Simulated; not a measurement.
# Se: one candidate of a structure search, part 4 of 4

Where does this trial cell of Se go when cell and atoms are let free?

DFT PBE, scalar-relativistic, plane waves, PAW. Earlier steps stand in the parts before.

## Step 6: Changed: dispersion d3bjatm

The input, input.yaml:

```yaml
crystal:
  lattice:
    - [3.0397553574, 1.929e-07, 0.0]
    - [-1.5198778458, 2.6325052643, 0.0]
    - [0.0, 0.0, 34.2856965367]
  atoms:
    - { symbol: Se, position: [1.0, 0.0, 0.1721000909] }
    - { symbol: Se, position: [0.0, 1.0, 0.3237334991] }
    - { symbol: Se, position: [1.0, 0.0, 0.247916795] }
  periodic: [true, true, false]
basis:
  ecutwfc: 420
kpoints:
  mp_grid: { grid: [18, 18, 1] }
hamiltonian:
  xc: pbe
  dispersion: d3bjatm
scf:
  occupations: { method: gaussian, width: 0.1 }
output:
  forces: true
  eigenvalues: true
  stress: true
```

The run is started by

```console
> dft run input.yaml --threads 1 --pin off --max-ram 2048MiB --backend cpu --events-out ev --progress --plain --runs-dir out
```

Log, cut to the lines that bear on the results:

```text
Warning: RAYON_NUM_THREADS=1 ignored (pool sized by the plan → 1); use --threads N
[...]
Pseudopotentials: kind: paw
Pseudopotential: Se, paw, valence charge 16, recommended cutoff 420 eV (normal), Se.paw
Functional definition: PBE
[...]
Crystal: 3 atoms, lattice volume = 274.360 Å³
Basis set: ecut = 420 eV, 5287 PW (Γ), exchange–correlation on 48×48×480 points (8 copies of the dense FFT grid, shifted against one another)
[...]
--- Forces (eV/Å), atoms counted from 1 ---
  atom   1  Se    -0.00000000     0.00000000     0.12067645
  atom   2  Se     0.00000000     0.00000000    -0.12067645
  atom   3  Se    -0.00000000     0.00000000     0.00000000
[...]
--- 2D stress c σ (N/m, compression-positive) ---
       -1.748727       0.000000       0.000000
        0.000000      -1.748727       0.000000
        0.000000       0.000000       0.000000
  P = ½ c Tr σ = -1.7487 N/m
--- Band table (eV; the first three rows and the last of 37) ---
[...]
  ° read free of the cell's end (the report's vacuum.weakly_bound_levels)
```

Run time: 31 s. Hardware: 1 thread of Arm Neoverse N1, shared host; peak memory 0.57 GiB.

| run | ending | energy change | gap (eV) | force (eV/Å) | cycles | time |
| --- | --- | --- | --- | --- | --- | --- |
| step 5 | converged | 0 | 0.00 | 0.01 | - | 2.9 min |
| variant | converged | -299.2 meV/atom (offset of the dispersion model) | 0.00 | 0.12 | 8 | 31 s |

Changing the dispersion term moves the energy by -299.2 meV/atom, and the largest force goes from 0.01 to 0.12 eV/Å. The dispersion term adds attraction between atoms.

## Step 7: Relaxation repeated from the relaxed cell

The input, input.yaml:

```yaml
crystal:
  lattice:
    - [3.0397553574, 1.929e-07, 0.0]
    - [-1.5198778458, 2.6325052643, 0.0]
    - [0.0, 0.0, 34.2856965367]
  atoms:
    - { symbol: Se, position: [1.0, 0.0, 0.1721000909] }
    - { symbol: Se, position: [0.0, 1.0, 0.3237334991] }
    - { symbol: Se, position: [1.0, 0.0, 0.247916795] }
  periodic: [true, true, false]
basis:
  ecutwfc: 420
kpoints:
  mp_grid: { grid: [18, 18, 1] }
hamiltonian:
  xc: pbe
scf:
  occupations: { method: gaussian, width: 0.1 }
output:
  forces: true
  stress: true
  eigenvalues: true
  write_density: true
  write_potential: true
  elf: true
  volumetric_format: npy
relax:
  adjacent_minimum: "off"
  f_tol: 0.01
  max_steps: 80
  cell: { stress_2d_tol: 0.02 }
```

The run is started by

```console
> dft run input.yaml --threads 1 --pin off --max-ram 2048MiB --backend cpu --events-out ev --progress --plain --runs-dir out
```

Log, cut to the lines that bear on the results:

```text
Warning: RAYON_NUM_THREADS=1 ignored (pool sized by the plan → 1); use --threads N
[...]
[... 3 set-up lines as earlier in the session ...]
[...]
Crystal: 3 atoms, lattice volume = 274.360 Å³
Basis set: ecut = 420 eV, 5287 PW (Γ), exchange–correlation on 48×48×480 points (8 copies of the dense FFT grid, shifted against one another)
Bands: 29, of which v1, the nominal top of the filled ones, is band 24 counted from 1 (23 counted from 0)
[... 1 set-up line as earlier in the session ...]
[...]
WARN: The output density's exchange-correlation potential varies sharply where the density is thin. Do not read a vacuum level from v_tot or v_xc, or from such a field of the output density. On a cell that repeats whose density bears no net charge and no dipole along the vacuum's axis use [...]
--- Relaxed structure (1 steps of the walk, 1 accepted, 1 SCFs on fresh bases) ---
  F+E_penalty+E_count = -16405.98170270 eV   max|allowed force component| = 8.612e-3 eV/Å   (the final SCF, on the basis selected at the relaxed cell)
  cell:  # Å, volume = 274.3601 Å³
    - [3.039755357372145, 1.9292522994959895e-7, 0.0]
    - [-1.519877845764223, 2.632505264311508, 0.0]
    - [0.0, 0.0, 34.2856965367]
  atoms:
    - { symbol: Se, position: [1.0000000000000002, 1.3234889800848443e-23, 0.1721000909] }
    - { symbol: Se, position: [-1.1102230246251565e-16, 1.0000000000000002, 0.3237334991] }
    - { symbol: Se, position: [1.0000000000000002, 1.3234889800848443e-23, 0.24791679500000002] }
```

Run time: 95 s. Hardware: 1 thread of Arm Neoverse N1, shared host; peak memory 0.6 GiB.

Step by step:

| step | energy from step 1 (eV/cell) | largest force component (eV/Å) | area (Å²) |
| --- | --- | --- | --- |
| 1 | 0.0000 | 0.0086 | 8.002 |
| 2 | 0.0000 | 0.0086 | 8.002 |

Step 1 is the start. The plane-wave basis is chosen anew at step 2, where the geometry repeats and the energy can jump.

|  | before | after |
| --- | --- | --- |
| a (Å) | 3.040 | 3.040 |
| b (Å) | 3.040 | 3.040 |
| γ (°) | 120.0 | 120.0 |
| area (Å²/atom) | 2.67 | 2.67 |
| thickness between outermost nuclei (Å) | 5.20 | 5.20 |
| shortest distance (Å) | 2.599 | 2.599 |
| layer group | p6/mmm (No. 80) | p6/mmm (No. 80) |

Density in a lattice plane of the grid's cell (edges 3.04 and 34.29 Å, at 0.000 of the third edge), which holds Se.

Values in e/Å³, 12 rows by 6 columns:
```
 0.00  0.00  0.00  0.00  0.00  0.00
 0.00  0.00  0.00  0.00  0.00  0.00
 0.00  0.00  0.00  0.00  0.00  0.00
 0.00  0.00  0.00  0.00  0.00  0.00
 0.00  0.00  0.00  0.00  0.00  0.00
 0.00  0.00  0.00  0.00  0.00  0.00
 0.00  0.00  0.00  0.00  0.00  0.00
18.70  3.49  0.43  0.17  0.43  3.49
43.25  6.56  0.53  0.20  0.53  6.56
32.51  5.24  0.47  0.18  0.47  5.24
 0.00  0.00  0.00  0.00  0.00  0.00
 0.00  0.00  0.00  0.00  0.00  0.00
```
Columns run along the first of these edges and rows up along the second, over one cell in 6 and 12 even steps from the bottom left corner. Atoms in the plane (fractional): Se at (0.00, 0.17), Se at (1.00, 0.32), Se at (0.00, 0.25).

ELF in the same plane.

Ten even steps from ' ' (0.00) to '@' (0.87):
```
            
            
            
            
            
            
            
            
            
            
            
            
@@@@**..**@@
@@%%++..++%%
..##%%--%%##
%%%%==..==%%
@@@@##..##@@
..          
            
            
```
Columns run along the first of these edges and rows up along the second, over one cell in 6 and 20 even steps from the bottom left corner. Atoms in the plane (fractional): Se at (0.00, 0.17), Se at (1.00, 0.32), Se at (0.00, 0.25).

Both are smooth fields of the valence electrons: close to the nuclei they are not physical.

Maxima of ELF outside the ion cores: 0.87 beside Se, off the lines to its neighbours, 0.9 Å from Se; 0.83 in the shell around Se, 0.8 Å from Se.

## Step 8: Changed: pseudopotentials.kind paw, pseudopotentials.source jth, occupations.method fermi_dirac, occupations.width 0.3, preconditioner resta

Changes to input.yaml since step 7:

```diff
@@ -16,16 +16,9 @@
   xc: pbe
+  pseudopotentials: { kind: paw, source: jth }
 scf:
-  occupations: { method: gaussian, width: 0.1 }
+  occupations: { method: fermi_dirac, width: 0.3 }
+  mixing: { preconditioner: resta }
 output:
   forces: true
+  eigenvalues: true
   stress: true
-  eigenvalues: true
-  write_density: true
-  write_potential: true
-  elf: true
-  volumetric_format: npy
-relax:
-  adjacent_minimum: "off"
-  f_tol: 0.01
-  max_steps: 80
-  cell: { stress_2d_tol: 0.02 }
```

The run is started by

```console
> dft run input.yaml --threads 1 --pin off --max-ram 2048MiB --backend cpu --events-out ev --progress --plain --runs-dir out
```

Log, cut to the lines that bear on the results:

```text
Warning: <dir> the checks of this Se dataset prove no rule for summing its radial tables, as where they were carried onto another mesh than they were made on, and Gregory's rule is taken, under which a leading mesh point left out moves its sums only by what lay on the interval it spanned. [...]
Warning: RAYON_NUM_THREADS=1 ignored (pool sized by the plan → 1); use --threads N
band count auto-derived: 16 (N_el = 18.0; filled up to band 9; 13 by the electrons, moments and atoms)
[...]
[... 1 set-up line as earlier in the session ...]
Pseudopotential: Se, paw, valence charge 6, recommended cutoff 270 eV (normal), Se.paw
[...]
  atom   2  Se    -0.00000000     0.00000000    -0.04571129
  atom   3  Se    -0.00000000     0.00000000     0.00000000
[...]
--- 2D stress c σ (N/m, compression-positive) ---
        1.054786       0.000000       0.000000
        0.000000       1.054786       0.000000
        0.000000       0.000000       0.000000
  P = ½ c Tr σ = 1.0548 N/m
--- Band table (eV; the first three rows and the last of 37) ---
  k-point 0: bands = ["-20.8045", "-19.5841", "-18.4241", "-11.0459", "-7.9161", "-4.2818", "-3.1162", "-3.1162", "-2.2072", "-2.2072", "-1.5389 (-1.5389°)", "-1.5389 (-1.5389°)", "-0.5228 (-0.5259°)", "-0.2144 (-0.2300°)", "0.6449", "0.7967"]
[...]
  ° read free of the cell's end (the report's vacuum.weakly_bound_levels)
```

It took 20 s on 1 thread of Arm Neoverse N1, shared host; peak memory 0.51 GiB.

| run | ending | energy change | gap (eV) | force (eV/Å) | cycles | time |
| --- | --- | --- | --- | --- | --- | --- |
| step 7 | converged | - | 0.00 | 0.01 | - | 95 s |
| variant | converged | not comparable | 0.00 | 0.05 | 10 | 20 s |

After a change of potentials the difference of the totals has no physical meaning; the largest force goes from 0.01 to 0.05 eV/Å. The smearing changed too.

## Step 9: Outcome

What follows sums up all 4 parts. Changes of volume or cell count from the first structure of part 1.

```
                              quantity                                 value
symmetry at the end (tolerance 0.05 Å)           layer group p6/mmm (No. 80)
                          relaxed cell  a = 3.040 Å, b = 3.040 Å, γ = 120.0°
                                  area                          2.67 Å²/atom
    thickness between outermost nuclei                                5.20 Å
        energy over the standard state                         +0.42 eV/atom
                       gap on the mesh                          none (metal)
```

What this shows: The layer group p6/mmm (No. 80) is kept, and the area per atom shrinks by 55.3 % from the first guess. It lies above the element's standard state, so it is metastable at best. No finished test with a distortion of lower symmetry is shown, so the end may be a saddle point. Spin polarisation is off in the runs that give these values; a magnetic solution could lie lower. Where forces pass 15 eV/Å atoms stand far too close, the PAW spheres overlap strongly and those numbers are rough.
